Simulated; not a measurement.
# Hg2P: a trial structure relaxed, part 3 of 3

Aim: relax Hg2P from this start, marcasite type (Pnnm, No. 58), and see where it ends.

DFT PBE, scalar-relativistic, plane waves, PAW. The steps go on from the part before.

### Step 5. Changed: occupations.method cold, occupations.width 0.3, chi_scale 0.3

Contents of input.yaml:

```yaml
crystal:
  lattice:
    - [5.6478781122, 0.0, 0.0]
    - [0.0, 6.4555223107, 0.0]
    - [0.0, 0.0, 4.0976369529]
  atoms:
    - { symbol: Hg, position: [0.2222074903, 0.3616745815, 0.0] }
    - { symbol: Hg, position: [0.7777925097, 0.6383254185, 0.0] }
    - { symbol: Hg, position: [0.7222074903, 0.1383254185, 0.5] }
    - { symbol: Hg, position: [0.2777925097, 0.8616745815, 0.5] }
    - { symbol: P, position: [0.0, 0.0, 0.0] }
    - { symbol: P, position: [0.5, 0.5, 0.5] }
basis:
  ecutwfc: 420
kpoints:
  mp_grid: { grid: [6, 6, 10] }
hamiltonian:
  xc: pbe
scf:
  occupations: { method: cold, width: 0.3 }
  initial_density: { chi_scale: 0.3 }
output:
  forces: true
  eigenvalues: true
  stress: true
```

Run with:

```sh
$ dft run input.yaml --threads 1 --pin off --max-ram 2560MiB --backend cpu --events-out ev --progress --plain --runs-dir out
```

The log of the run (excerpt; [...] marks lines left out):

```text
Warning: RAYON_NUM_THREADS=1 ignored (pool sized by the plan → 1); use --threads N
[...]
Pseudopotentials: kind: paw
Pseudopotential: Hg, paw, valence charge 20, recommended cutoff 420 eV (normal), Hg.paw
Pseudopotential: P, paw, valence charge 5, recommended cutoff 420 eV (normal), P.paw
Functional definition: PBE
[...]
Crystal: 6 atoms, lattice volume = 149.400 Å³
[...]
  atom   3  Hg     0.00352414     0.00053658     0.00000000
  atom   4  Hg    -0.00352414    -0.00053658     0.00000000
  atom   5  P     -0.00000000    -0.00000000     0.00000000
  atom   6  P      0.00000000     0.00000000     0.00000000
[...]
--- Stress (GPa, compression-positive) ---
       -0.046265      -0.000000      -0.000000
       -0.000000       0.115616      -0.000000
       -0.000000      -0.000000      -0.092522
  P = ⅓ Tr σ = -0.0077 GPa (-0.077 kbar)
--- Band table (eV; the first three rows and the last of 96) ---
[...]
```

It took 86 s on 1 thread of Arm Neoverse N1, shared host; peak memory 0.69 GiB.

| run | ending | energy change | pressure (GPa) | gap (eV) | force (eV/Å) | cycles | time |
| --- | --- | --- | --- | --- | --- | --- | --- |
| step 4 | converged | 0 | 0.0 | 0.00 | 0.00 | - | 8.9 min |
| variant | converged | -0.5 meV/atom (σ→0) | 0.0 | 0.00 | 0.00 | 8 | 86 s |

Changing the smearing and start moves the energy by -0.5 meV/atom (σ→0 values).

### Step 6. Second relaxation, mesh chosen anew (candidate A)

Contents of input.yaml:

```yaml
crystal:
  lattice:
    - [5.6478781122, 0.0, 0.0]
    - [0.0, 6.4555223107, 0.0]
    - [0.0, 0.0, 4.0976369529]
  atoms:
    - { symbol: Hg, position: [0.2222074903, 0.3616745815, 0.0] }
    - { symbol: Hg, position: [0.7777925097, 0.6383254185, 0.0] }
    - { symbol: Hg, position: [0.7222074903, 0.1383254185, 0.5] }
    - { symbol: Hg, position: [0.2777925097, 0.8616745815, 0.5] }
    - { symbol: P, position: [0.0, 0.0, 0.0] }
    - { symbol: P, position: [0.5, 0.5, 0.5] }
basis:
  ecutwfc: 420
kpoints:
  mp_grid: { grid: [8, 6, 10] }
hamiltonian:
  xc: pbe
scf:
  occupations: { method: gaussian, width: 0.1 }
output:
  forces: true
  stress: true
  eigenvalues: true
relax:
  adjacent_minimum: "off"
  f_tol: 0.01
  max_steps: 80
  cell: { stress_tol: 0.05 }
```

Run with:

```sh
$ dft run input.yaml --threads 1 --pin off --max-ram 2560MiB --backend cpu --events-out ev --progress --plain --runs-dir out
```

The log of the run:

```text
Warning: RAYON_NUM_THREADS=1 ignored (pool sized by the plan → 1); use --threads N
[... 9 set-up lines as earlier in the session ...]
Crystal: 6 atoms, lattice volume = 149.400 Å³
Basis set: ecut = 420 eV, 2935 PW (Γ), exchange–correlation on 80×90×60 points (8 copies of the dense FFT grid, shifted against one another)
Bands: 54, of which v1, the nominal top of the filled ones, is band 45 counted from 1 (44 counted from 0)
[... 2 set-up lines as earlier in the session ...]
k-points: 120 of 480
[... 8 set-up lines as earlier in the session ...]
SCF iter   1: F=—  HF=-56763.725876 eV  |F-HF|=—  |Δ(HF+E_count)|=         —  Δρ=1.75e-3  dr2=4.07e-3  ethr=1.77e-3  ⟨swp⟩=8.0  Hψ=26781  notcnv=0  defer=66
preconditioner: auto → LDOS  [metal: Δε(μ)=0.023 eV  Ē_g=9.667 eV  σ=0.100 eV  W_gap=0.13  n_scr=42 (ndim 8)  ℏωp=23.1 eV  f_vac=0.039  D(μ)=1.89/eV (n_scr^D=8)  β→1.0]
SCF iter   2: F=—  HF=-56763.727555 eV  |F-HF|=—  |Δ(HF+E_count)|=   1.68e-3  Δρ=8.00e-4  dr2=1.27e-3  ethr=4.53e-6  ⟨swp⟩=3.3  Hψ=14281  notcnv=0  defer=93
SCF iter   3: F=—  HF=-56763.727227 eV  |F-HF|=—  |Δ(HF+E_count)|=   3.28e-4  Δρ=2.81e-4  dr2=1.73e-4  ethr=1.41e-6  ⟨swp⟩=2.4  Hψ=10037  notcnv=0  defer=93
SCF iter   4: F=—  HF=-56763.727186 eV  |F-HF|=—  |Δ(HF+E_count)|=   4.16e-5  Δρ=5.33e-5  dr2=4.39e-6  ethr=1.93e-7  ⟨swp⟩=2.0  Hψ=9593  notcnv=0  defer=93
SCF iter   5: F=—  HF=-56763.727191 eV  |F-HF|=—  |Δ(HF+E_count)|=   5.17e-6  Δρ=1.56e-5  dr2=3.57e-7  ethr=4.88e-9  ⟨swp⟩=2.0  Hψ=9673  notcnv=0  defer=93
SCF iter   6: F=-56763.727191 eV  HF=-56763.727191 eV  |F-HF|=6.91e-10  |Δ(HF+E_count)|=   1.02e-8  Δρ=3.71e-6  dr2=1.89e-8  ethr=1.11e-10  ⟨swp⟩=10.8  Hψ=30337  notcnv=0
SCF 1 converged in 6 iterations: F = -56763.727191 eV  dr2 = 1.89e-8
relax step   1: F+E_penalty+E_count = -56763.72719104 eV  Δ(F+E_penalty+E_count) = +0.000e0 eV  max|allowed force component| = 3.423e-3 eV/Å  Δτ_max = 0.0000 Å  P = -0.011 GPa  Ω = 149.400 Å³  (6 SCF iters, dr2 threshold 1.00e-7 eV, accepted)
Crystal: 6 atoms, lattice volume = 149.317 Å³
[... 2 set-up lines as earlier in the session ...]
iter 1 solved again at ethr=7.86e-8 eV; its pass at ethr=3.10e-3 eV (dr2=7.08e-5 eV) is discarded
SCF iter   1: F=—  HF=-56763.727308 eV  |F-HF|=—  |Δ(HF+E_count)|=         —  Δρ=1.27e-4  dr2=1.77e-5  ethr=7.86e-8  ⟨swp⟩=3.0  Hψ=30221  notcnv=0
preconditioner: auto → LDOS  [metal: Δε(μ)=0.024 eV  Ē_g=9.673 eV  σ=0.100 eV  W_gap=0.14  n_scr=42 (ndim 8)  ℏωp=23.1 eV  f_vac=0.035  D(μ)=1.94/eV (n_scr^D=8)  β→1.0]
SCF iter   2: F=—  HF=-56763.727309 eV  |F-HF|=—  |Δ(HF+E_count)|=   1.10e-6  Δρ=6.48e-5  dr2=8.60e-6  ethr=1.97e-8  ⟨swp⟩=2.0  Hψ=11411  notcnv=0
SCF iter   3: F=—  HF=-56763.727309 eV  |F-HF|=—  |Δ(HF+E_count)|=   1.80e-7  Δρ=1.35e-5  dr2=3.05e-7  ethr=9.56e-9  ⟨swp⟩=2.0  Hψ=10025  notcnv=0
SCF iter   4: F=-56763.727309 eV  HF=-56763.727309 eV  |F-HF|=1.44e-9  |Δ(HF+E_count)|=   7.05e-8  Δρ=1.57e-6  dr2=3.67e-9  ethr=1.73e-11  ⟨swp⟩=5.7  Hψ=33619  notcnv=0
SCF 2 converged in 4 iterations: F = -56763.727309 eV  dr2 = 3.67e-9
relax step   2: F+E_penalty+E_count = -56763.72730883 eV  Δ(F+E_penalty+E_count) = -1.178e-4 eV  max|allowed force component| = 1.087e-3 eV/Å  Δτ_max = 0.0018 Å  P = +0.003 GPa  Ω = 149.317 Å³  energy of the carried Pulay correction = +1.976e-5 eV  (4 SCF iters, dr2 threshold 1.56e-8 eV, accepted)
[... 1 set-up line as earlier in the session ...]
iter 1 solved again at ethr=4.19e-8 eV; its pass at ethr=3.10e-3 eV (dr2=3.77e-5 eV) is discarded
SCF iter   1: F=—  HF=-56763.727280 eV  |F-HF|=—  |Δ(HF+E_count)|=         —  Δρ=3.72e-6  dr2=6.50e-9  ethr=4.19e-8  ⟨swp⟩=4.6  Hψ=46331  notcnv=0
preconditioner: auto → LDOS  [metal: Δε(μ)=0.025 eV  Ē_g=9.674 eV  σ=0.100 eV  W_gap=0.14  n_scr=42 (ndim 8)  ℏωp=23.1 eV  f_vac=0.035  D(μ)=1.94/eV (n_scr^D=8)  β→1.0]
SCF iter   2: F=—  HF=-56763.727284 eV  |F-HF|=—  |Δ(HF+E_count)|=   3.47e-6  Δρ=8.18e-7  dr2=1.13e-9  ethr=7.23e-12  ⟨swp⟩=3.7  Hψ=15582  notcnv=0
SCF iter   3: F=—  HF=-56763.727284 eV  |F-HF|=—  |Δ(HF+E_count)|=  1.60e-10  Δρ=3.58e-7  dr2=2.71e-10  ethr=1.25e-12  ⟨swp⟩=2.4  Hψ=11068  notcnv=0
SCF iter   4: F=-56763.727284 eV  HF=-56763.727284 eV  |F-HF|=1.46e-11  |Δ(HF+E_count)|=  4.37e-11  Δρ=5.82e-8  dr2=4.93e-12  ethr=1.00e-12  ⟨swp⟩=5.5  Hψ=29334  notcnv=0
SCF 3 converged in 4 iterations: F = -56763.727284 eV  dr2 = 4.93e-12
relax step   3: F+E_penalty+E_count = -56763.72728377 eV  Δ(F+E_penalty+E_count) = +2.507e-5 eV  max|allowed force component| = 1.083e-3 eV/Å  Δτ_max = 0.0000 Å  P = +0.003 GPa  Ω = 149.317 Å³  stress off target by 2.26e-2 GPa  SCF on the basis re-selected at this cell (its energy is not comparable with the rows above)  (4 SCF iters)
basis re-selected at this cell: Δ(F+E_penalty+E_count) = +2.507e-5 eV, ΔP = +0.000 GPa vs the last step (what re-selecting the basis moved, of the pressure what is left beyond the Pulay correction that the steps carried, after the strain that the cell walked since its last selection, with what the two solves' SCF thresholds leave and, on support functions, any second-order correction that the steps lacked; it is no measure of the basis error at this ecutwfc). This SCF's stress stands 2.26e-2 GPa from its target on what of the cell is left free (relax.cell.stress_tol is 5.00e-2 GPa) and its largest allowed force component is 1.08e-3 eV/Å (relax.f_tol is 1.00e-2 eV/Å): within both
SCF converged after 4 iterations
Free energy (F): -56763.727284 eV
Harris-Foulkes:  -56763.727284 eV  (|F-HF|=1.46e-11)
Internal energy: -56763.717561 eV  (E = F + TS)
E sigma→0 (E₀):  -56763.722422 eV
Entropy (-TS):   -0.009723 eV (-1.620 meV/atom)
Fermi energy:    10.721494 eV
--- Per-component energies (eV) ---
  E_band       = -1826.432732
  E_kinetic    = 2550.974173
  E_local      = -12168.402185  (includes V_loc(G=0)·N_el)
  E_nonlocal   = 356.118740
  E_hartree    = 5192.241347
  E_xc         = -1002.665190
  E_vxc        = -1168.045805  (∫ρ·V_xc dr)
  E_paw        = -40916.238964  (= ΣΔE_a)
  E_vpaw       = -1781.564245  (= ΣTr[D̂ρ^β])
  E_aug_tail   = 0.003735  (compensation charges beyond the density's cutoff)
  E_ewald      = -10775.749218
  E_smearing   = -0.009723  (= −TS)
  E_closure    = -0.000000  (closes the sum)
  Σ components = -56763.727284   (vs F -56763.727284, Δ=0.00e0)
--- Forces (eV/Å), atoms counted from 1 ---
  atom   1  Hg     0.00096193     0.00108330    -0.00000000
  atom   2  Hg    -0.00096193    -0.00108330     0.00000000
  atom   3  Hg     0.00096193    -0.00108330    -0.00000000
  atom   4  Hg    -0.00096193     0.00108330     0.00000000
  atom   5  P     -0.00000000     0.00000000    -0.00000000
  atom   6  P      0.00000000     0.00000000     0.00000000
  max |Σ_I F_I| component: 3.47e-18 eV/Å
--- Stress (GPa, compression-positive) ---
       -0.012966      -0.000000      -0.000000
       -0.000000       0.022551       0.000000
       -0.000000       0.000000      -0.000650
  P = ⅓ Tr σ = 0.0030 GPa (0.030 kbar)
--- Band table (eV; the first three rows and the last of 120) ---
  k-point 0: bands = ["-104.0812", "-104.0811", "-104.0808", "-104.0807", "-52.5460", "-52.5448", "-52.5441", "-52.5441", "-52.5409", "-52.5393", "-52.5236", "-52.5233", "-52.5102", "-52.5086", "-52.5081", "-52.5079", "-0.8716", "0.0873", "3.1458", "3.2309", "3.4521", "3.5254", "3.5645", "3.5961", "3.7354", "3.8125", "3.8215", "3.8926", "3.9149", "3.9192", "3.9837", "4.0276", "4.0620", "4.2185", "4.2828", "4.3626", "4.4237", "4.7187", "5.8169", "6.8008", "7.6245", "8.4887", "9.0076", "9.1621", "9.7282", "11.1854", "11.2519", "14.7483", "14.7742", "15.0701", "15.3893", "16.1756", "16.3737", "17.2046"]
  k-point 1: bands = ["-104.0812", "-104.0811", "-104.0807", "-104.0807", "-52.5460", "-52.5448", "-52.5441", "-52.5441", "-52.5409", "-52.5393", "-52.5235", "-52.5233", "-52.5102", "-52.5087", "-52.5082", "-52.5079", "-0.8194", "0.0966", "3.1756", "3.2194", "3.4794", "3.5378", "3.5788", "3.5833", "3.7243", "3.7932", "3.8116", "3.8921", "3.9140", "3.9471", "3.9774", "4.0431", "4.0754", "4.2141", "4.2959", "4.3575", "4.4052", "4.7510", "5.8858", "6.8561", "7.3896", "8.3732", "9.0691", "9.0753", "9.7148", "11.0228", "11.6067", "14.4264", "14.6369", "15.0919", "15.1598", "16.0329", "16.1407", "17.1363"]
  k-point 2: bands = ["-104.0812", "-104.0812", "-104.0807", "-104.0807", "-52.5458", "-52.5448", "-52.5442", "-52.5442", "-52.5408", "-52.5395", "-52.5235", "-52.5233", "-52.5102", "-52.5089", "-52.5083", "-52.5081", "-0.6725", "0.1153", "3.2044", "3.2560", "3.5373", "3.5586", "3.5629", "3.6028", "3.6960", "3.7669", "3.7903", "3.8396", "3.9406", "3.9462", "4.0217", "4.0991", "4.1089", "4.2140", "4.3314", "4.3483", "4.3730", "4.8495", "6.0872", "6.7241", "7.0181", "7.9871", "9.1938", "9.2495", "9.6302", "10.8476", "12.2698", "13.2254", "13.4759", "15.5833", "15.7393", "15.7533", "15.9229", "16.5916"]
  k-point 119: bands = ["-104.0812", "-104.0812", "-104.0808", "-104.0808", "-52.5460", "-52.5460", "-52.5433", "-52.5433", "-52.5402", "-52.5402", "-52.5236", "-52.5236", "-52.5097", "-52.5097", "-52.5086", "-52.5086", "-0.0299", "-0.0299", "3.3143", "3.3143", "3.4931", "3.4931", "3.5421", "3.5421", "3.7171", "3.7171", "3.9927", "3.9927", "4.0344", "4.0344", "4.1298", "4.1298", "4.3741", "4.3741", "4.3788", "4.3788", "4.9058", "4.9058", "6.2512", "6.2512", "6.3617", "6.3617", "7.9453", "7.9453", "11.1527", "11.1527", "12.6609", "12.6609", "13.9906", "13.9906", "15.2872", "15.2872", "17.6839", "17.6839"]
--- Relaxed structure (2 steps of the walk, 2 accepted, 1 SCFs on fresh bases) ---
  F+E_penalty+E_count = -56763.72728377 eV   max|allowed force component| = 1.083e-3 eV/Å   (the final SCF, on the basis selected at the relaxed cell)
  cell:  # Å, volume = 149.3167 Å³
    - [5.645743449016006, 2.5624324235014194e-34, 2.0499459388011355e-34]
    - [1.1715436736385939e-34, 6.463835450760525, 1.1715436736385939e-34]
    - [1.487272576250201e-34, 7.436362881251005e-35, 4.091634372506702]
  atoms:
    - { symbol: Hg, position: [0.22191798656696346, 0.3615562638326691, 2.6727647100921956e-51] }
    - { symbol: Hg, position: [0.7780820134330366, 0.6384437361673309, 1.0691058840368783e-50] }
    - { symbol: Hg, position: [0.7219179865669634, 0.13844373616733083, 0.5] }
    - { symbol: Hg, position: [0.27808201343303657, 0.8615562638326693, 0.5] }
    - { symbol: P, position: [1.2787523292776727e-35, -1.3673841537413355e-35, 1.2868893973670072e-85] }
    - { symbol: P, position: [0.5, 0.5, 0.5] }
```

Run time: 4.6 min. Hardware: 1 thread of Arm Neoverse N1, shared host; peak memory 0.84 GiB.

The steps of the relaxation:

```
step  energy from step 1 (eV/cell)  largest force component (eV/Å)  pressure (GPa)  volume (Å³)
   1                        0.0000                          0.0034           -0.01       149.40
   2                       -0.0001                          0.0011            0.00       149.32
   3                       -0.0001                          0.0011            0.00       149.32
```

Step 1 is the start. Step 3 repeats the geometry before it on a plane-wave basis chosen anew for that cell, so its energy need not be comparable with the rows above.

|  | before | after | change |
| --- | --- | --- | --- |
| a (Å) | 5.648 | 5.646 | 0.0 % |
| b (Å) | 6.456 | 6.464 | +0.1 % |
| c (Å) | 4.098 | 4.092 | -0.1 % |
| volume (Å³/atom) | 24.90 | 24.89 | -0.1 % |
| shortest distance (Å) | 2.651 | 2.652 | 0.0 % |
| space group (0.01 Å) | Pnnm | Pnnm | same |

The run keeps the 8 symmetry operations of the start, so it could not have lowered the symmetry.

### Step 7. Changed: xc_grid 1, n_extra_bands 1, scf.algorithm direct_min

Contents of input.yaml:

```yaml
crystal:
  lattice:
    - [5.645743449, 0.0, 0.0]
    - [0.0, 6.4638354508, 0.0]
    - [0.0, 0.0, 4.0916343725]
  atoms:
    - { symbol: Hg, position: [0.2219179866, 0.3615562638, 0.0] }
    - { symbol: Hg, position: [0.7780820134, 0.6384437362, 0.0] }
    - { symbol: Hg, position: [0.7219179866, 0.1384437362, 0.5] }
    - { symbol: Hg, position: [0.2780820134, 0.8615562638, 0.5] }
    - { symbol: P, position: [0.0, 0.0, 0.0] }
    - { symbol: P, position: [0.5, 0.5, 0.5] }
basis:
  ecutwfc: 420
  xc_grid: 1
kpoints:
  mp_grid: { grid: [8, 6, 10] }
hamiltonian:
  xc: pbe
scf:
  occupations: { method: gaussian, width: 0.1 }
  n_extra_bands: 1
  algorithm: direct_min
output:
  forces: true
  eigenvalues: true
  stress: true
```

Run with:

```sh
$ dft run input.yaml --threads 1 --pin off --max-ram 2560MiB --backend cpu --events-out ev --progress --plain --runs-dir out
```

The log of the run (excerpt; [...] marks lines left out):

```text
Warning: RAYON_NUM_THREADS=1 ignored (pool sized by the plan → 1); use --threads N
scf.n_extra_bands = 1 over 45 filled bands (N_el = 90.0): the run solves 46 bands
[...]
[... 4 set-up lines as earlier in the session ...]
[...]
Crystal: 6 atoms, lattice volume = 149.317 Å³
[...]
  atom   3  Hg     0.00096757    -0.00108755    -0.00000000
  atom   4  Hg    -0.00096757     0.00108755     0.00000000
  atom   5  P     -0.00000000     0.00000000     0.00000000
  atom   6  P      0.00000000     0.00000000     0.00000000
[...]
--- Stress (GPa, compression-positive) ---
       -0.012960      -0.000000      -0.000000
       -0.000000       0.022577      -0.000000
       -0.000000      -0.000000      -0.000582
  P = ⅓ Tr σ = 0.0030 GPa (0.030 kbar)
--- Band table (eV; the first three rows and the last of 120) ---
[...]
```

It took 4.6 min on 1 thread of Arm Neoverse N1, shared host; peak memory 1.9 GiB.

| run | ending | energy change | pressure (GPa) | gap (eV) | force (eV/Å) | cycles | time |
| --- | --- | --- | --- | --- | --- | --- | --- |
| step 6 | converged | 0 | 0.0 | 0.00 | 0.00 | - | 4.6 min |
| variant | converged | 0.0 meV/atom | 0.0 | 0.00 | 0.00 | 5 | 4.6 min |

Changing the numerical grids, band count and solver hardly moves the energy: 0.0 meV/atom.

### Step 8. Ranking

This closing draws on all 3 parts.

Formation energies count from the elements, computed with the same settings in runs not shown here.

Rows marked E are candidates relaxed earlier by the same steps.

| candidate | start | space group at the end | atoms | volume (Å³/atom) | energy above the lowest (meV/atom) | gap on the mesh (eV) | formation energy (eV/atom) |
| --- | --- | --- | --- | --- | --- | --- | --- |
| A | marcasite type (Pnnm, No. 58) | Pnnm | 6 | 24.89 | 0.0 | 0.00 | +0.232 |
| E1 | Cu2Sb type (P4/nmm, No. 129) | P4/mmm | 3 | 26.11 | 13.8 | 0.00 | +0.246 |

The lowest is A, in Pnnm; E1 follows 14 meV/atom higher. Other structures, not tried here, may lie lower. The lowest formation energy here, +0.23 eV/atom, is positive, so the elements lie lower than the structures tried; another structure of the compound can lie lower. The runs treat Hg without spin-orbit coupling.
